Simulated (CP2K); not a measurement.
**CHBClN (SMILES N#CBCl) at PM6**

Aim: the energy change on altering one bond length of CHBClN at PM6, from 2 runs. 

The results are computed with CP2K 2026.2.

5 further runs of the same task are left out: 1 that didn't finish, 4 set aside as unsound or not needed.

## 1. The molecule

The species is CHBClN (5 atoms), meant as a singlet with charge 0. As SMILES, `N#CBCl`. The coordinates come from a PBE0-D4/def2-TZVP relaxation.

Bond lengths: N1–C2 1.152 Å, C2–B3 1.528 Å, B3–Cl4 1.723 Å, B3–H5 1.187 Å. Angles: N1–C2–B3 178.6°, C2–B3–Cl4 119.2°, C2–B3–H5 120.7°, Cl4–B3–H5 120.1°.

## 2. Energy and gradient at PM6

File molecule.inp:

```
&GLOBAL
  PROJECT molecule
  RUN_TYPE ENERGY_FORCE
  PRINT_LEVEL MEDIUM
&END

&FORCE_EVAL
  METHOD QUICKSTEP
  &DFT
    CHARGE 0
    MULTIPLICITY 1
    &QS
      METHOD PM6
      EPS_DEFAULT 1.0E-10
      &SE
        &COULOMB
          CUTOFF [angstrom] 50
          RC_RANGE [angstrom] 0
        &END
        &EXCHANGE
          CUTOFF [angstrom] 50
          RC_RANGE [angstrom] 0
        &END
      &END
    &END
    &POISSON
      PERIODIC NONE
      POISSON_SOLVER ANALYTIC
    &END
    &SCF
      SCF_GUESS ATOMIC
      EPS_SCF 1.0E-07
      MAX_SCF 30
      &OT ON
        MINIMIZER CG
        PRECONDITIONER FULL_ALL
      &END
      &OUTER_SCF
        EPS_SCF 1.0E-07
        MAX_SCF 8
      &END
    &END
    &PRINT
      &MOMENTS
        PERIODIC F
        REFERENCE COM
        MAX_MOMENT 1
      &END
      &MO_CUBES
        NLUMO 3
        NHOMO -1
        WRITE_CUBE F
      &END
      &HIRSHFELD OFF
      &END
    &END
  &END
  &SUBSYS
    &CELL
      ABC [angstrom] 10.6 10.9 10.4
      PERIODIC NONE
    &END
    &COORD
      UNIT bohr
      N      1.9902596    -2.6665925     2.3020644
      C      0.9701854    -1.1922282     1.0661835
      B     -0.3337256     0.8120153    -0.5542567
      Cl    -3.0131683     0.0098266    -2.2226959
      H      0.4807463     2.8978950    -0.6693410
    &END
    &TOPOLOGY
      &CENTER_COORDINATES
      &END
    &END
  &END
  &PRINT
    &FORCES ON
    &END
  &END
&END
```

The run is started by

```sh
OMP_NUM_THREADS=1 cp2k.psmp molecule.inp > molecule.out
```

What it wrote (excerpt; [...] marks lines left out):

```text
CP2K| version string:                                       CP2K version 2026.2
[...]
 GLOBAL| Method name                                                        CP2K
[...]
 GLOBAL| Run type                                                   ENERGY_FORCE
[...]
                             - Atoms:                                          5
[...]
                             - Spherical basis functions:                     22
[...]
 Number of electrons:                                                         20
[...]
     1 OT CG       0.15E+00    0.0     0.35918306       -19.4452050636 -1.94E+01
[...]
     4 OT CG       0.36E+00    0.0     0.00000008       -22.9770283095 -3.67E-12
  *** SCF run converged in     4 steps ***
  Core-core repulsion energy [eV]:                            849.59566165906949
  Core Hamiltonian energy [eV]:                              -980.13787975253524
  Two-electron integral energy [eV]:                         -989.38903823737462
  Electronic energy [eV]:                                   -1474.83239887122249
  Total energy [eV]:                                         -625.23673721215300
  Atomic reference energy [eV]:                               625.55766721858015
  Heat of formation [kcal/mol]:                                 7.40082235027061
[...]
 SE_DIPOLE| Moment [Debye]          0.79894089      -2.17176415       1.31132673
 SE_DIPOLE| Derivative [a.u.]       0.00000000       0.00000000       0.00000000
 *** WARNING in qs_scf_post_se.F:140 :: Printing of MO cube files not ***
 *** implemented for Semi-Empirical method.                           ***
 ENERGY| Total FORCE_EVAL ( QS ) energy [hartree]            -22.977028309477845
 FORCES| Atomic forces [hartree/bohr]
 FORCES|   Atom     x               y               z               |f|
 FORCES|      1  3.27189766E-03 -4.38058407E-03  3.84944543E-03   6.68678258E-03
 FORCES|      2 -2.71602612E-03 -6.91988405E-04 -1.73411353E-03   3.29587554E-03
 FORCES|      3  1.59081835E-03  9.83248300E-03 -2.17465480E-03   1.01949766E-02
 FORCES|      4 -3.52185130E-03 -4.21162317E-03 -1.12450138E-03   5.60407973E-03
 FORCES|      5  1.37516141E-03 -5.48287353E-04  1.18382427E-03   1.89555476E-03
 FORCES| Sum    -5.55111512E-17 -2.77555756E-17  6.10622664E-16
 FORCES| Total atomic force                                       6.13768602E-16
[...]
```

It took 0.93 s on 1 thread of Arm Neoverse N1, shared host; peak memory 0.14 GiB.

## 3. The distorted shape

File gas.inp:

```
&GLOBAL
 PROJECT_NAME gas
 RUN_TYPE ENERGY_FORCE
 PRINT_LEVEL MEDIUM
&END GLOBAL
&FORCE_EVAL
 METHOD QS
 &DFT
  CHARGE 0
  MULTIPLICITY 1
  &QS
   METHOD PM6
   EPS_DEFAULT 1.0E-10
   &SE
    &COULOMB
     CUTOFF [angstrom] 50
     RC_RANGE [angstrom] 0
    &END COULOMB
    &EXCHANGE
     CUTOFF [angstrom] 50
     RC_RANGE [angstrom] 0
    &END EXCHANGE
   &END SE
  &END QS
  &POISSON
   PERIODIC NONE
   POISSON_SOLVER ANALYTIC
  &END POISSON
  ! self-consistent field
  &SCF
   SCF_GUESS ATOMIC
   EPS_SCF 1.0E-07
   MAX_SCF 30
   &OT ON
    MINIMIZER CG
    PRECONDITIONER FULL_ALL
   &END OT
   &OUTER_SCF
    EPS_SCF 1.0E-07
    MAX_SCF 8
   &END OUTER_SCF
  &END SCF
  ! extra output
  &PRINT
   &MOMENTS
    PERIODIC F
    REFERENCE COM
    MAX_MOMENT 1
   &END MOMENTS
   &MO_CUBES
    NLUMO 3
    NHOMO -1
    WRITE_CUBE F
   &END MO_CUBES
   &HIRSHFELD OFF
   &END HIRSHFELD
  &END PRINT
 &END DFT
 &SUBSYS
  &CELL
   ABC [angstrom] 10.8 11.2 10.6
   PERIODIC NONE
  &END CELL
  &COORD
   UNIT bohr
   N      2.2510531    -3.0674582     2.6261656
   C      1.2309789    -1.5930939     1.3902847
   B     -0.3337256     0.8120153    -0.5542567
   Cl    -3.0131683     0.0098266    -2.2226959
   H      0.4807463     2.8978950    -0.6693410
  &END COORD
  &TOPOLOGY
   &CENTER_COORDINATES
   &END CENTER_COORDINATES
  &END TOPOLOGY
 &END SUBSYS
 ! extra output
 &PRINT
  &FORCES ON
  &END FORCES
 &END PRINT
&END FORCE_EVAL
```

The run is started by

```sh
OMP_NUM_THREADS=1 cp2k.psmp gas.inp > gas.out
```

What it wrote (excerpt; [...] marks lines left out):

```text
CP2K| version string:                                       CP2K version 2026.2
[...]
 GLOBAL| Method name                                                        CP2K
[...]
 GLOBAL| Run type                                                   ENERGY_FORCE
[...]
                             - Atoms:                                          5
[...]
                             - Spherical basis functions:                     22
[...]
 Number of electrons:                                                         20
[...]
     1 OT CG       0.15E+00    0.0     0.36065562       -19.4778291902 -1.95E+01
[...]
     5 OT CG       0.35E+00    0.0     0.00000007       -22.9417085130 -2.93E-12
  *** SCF run converged in     5 steps ***
  Core-core repulsion energy [eV]:                            811.76407618064718
  Core Hamiltonian energy [eV]:                              -980.44618158431967
  Two-electron integral energy [eV]:                         -911.18706253847597
  Electronic energy [eV]:                                   -1436.03971285355783
  Total energy [eV]:                                         -624.27563667291054
  Atomic reference energy [eV]:                               625.55766721858015
  Heat of formation [kcal/mol]:                                29.56432906274821
[...]
 SE_DIPOLE| Moment [Debye]          1.38257381      -3.07212395       2.03771436
 SE_DIPOLE| Derivative [a.u.]       0.00000000       0.00000000       0.00000000
 *** WARNING in qs_scf_post_se.F:140 :: Printing of MO cube files not ***
 *** implemented for Semi-Empirical method.                           ***
 ENERGY| Total FORCE_EVAL ( QS ) energy [hartree]            -22.941708513016415
 FORCES| Atomic forces [hartree/bohr]
 FORCES|   Atom     x               y               z               |f|
 FORCES|      1 -5.80541132E-03  8.42355166E-03 -7.04187692E-03   1.24196237E-02
 FORCES|      2 -4.09368843E-02  5.84185722E-02 -4.93571783E-02   8.67449660E-02
 FORCES|      3  4.07381534E-02 -5.30728247E-02  4.73978002E-02   8.19931297E-02
 FORCES|      4  1.56204187E-03 -7.73521824E-03  3.74499571E-03   8.73490521E-03
 FORCES|      5  4.44210037E-03 -6.03408091E-03  5.25625939E-03   9.15263082E-03
 FORCES| Sum     3.74700271E-16 -1.94289029E-16 -1.07552856E-16
 FORCES| Total atomic force                                       4.35564159E-16
[...]
```

Wall time 0.91 s (1 thread of Arm Neoverse N1, shared host); peak memory 0.14 GiB.

## 4. What came out

Level: PM6.

```
                                                         quantity          value
                                        first shape: total energy   -22.97703 Eh
                                       first shape: dipole moment         2.66 D
           first shape: heat of formation at this unrelaxed shape   7.4 kcal/mol
                            first shape: largest force on an atom     0.524 eV/Å
                                    distorted shape: total energy   -22.94171 Eh
                                   distorted shape: dipole moment         3.94 D
       distorted shape: heat of formation at this unrelaxed shape  29.6 kcal/mol
                        distorted shape: largest force on an atom     4.461 eV/Å
energy change with the C2–B3 bond stretched from 1.528 to 1.834 Å       0.961 eV
```

In words: With the C2–B3 bond stretched from 1.528 to 1.834 Å the energy rises by 0.96 eV (22.2 kcal/mol). The first shape isn't relaxed at this level, so the change isn't measured from a minimum. The largest force (first shape) is 0.52 eV/Å: the shape isn't a stationary point for this species at this level.
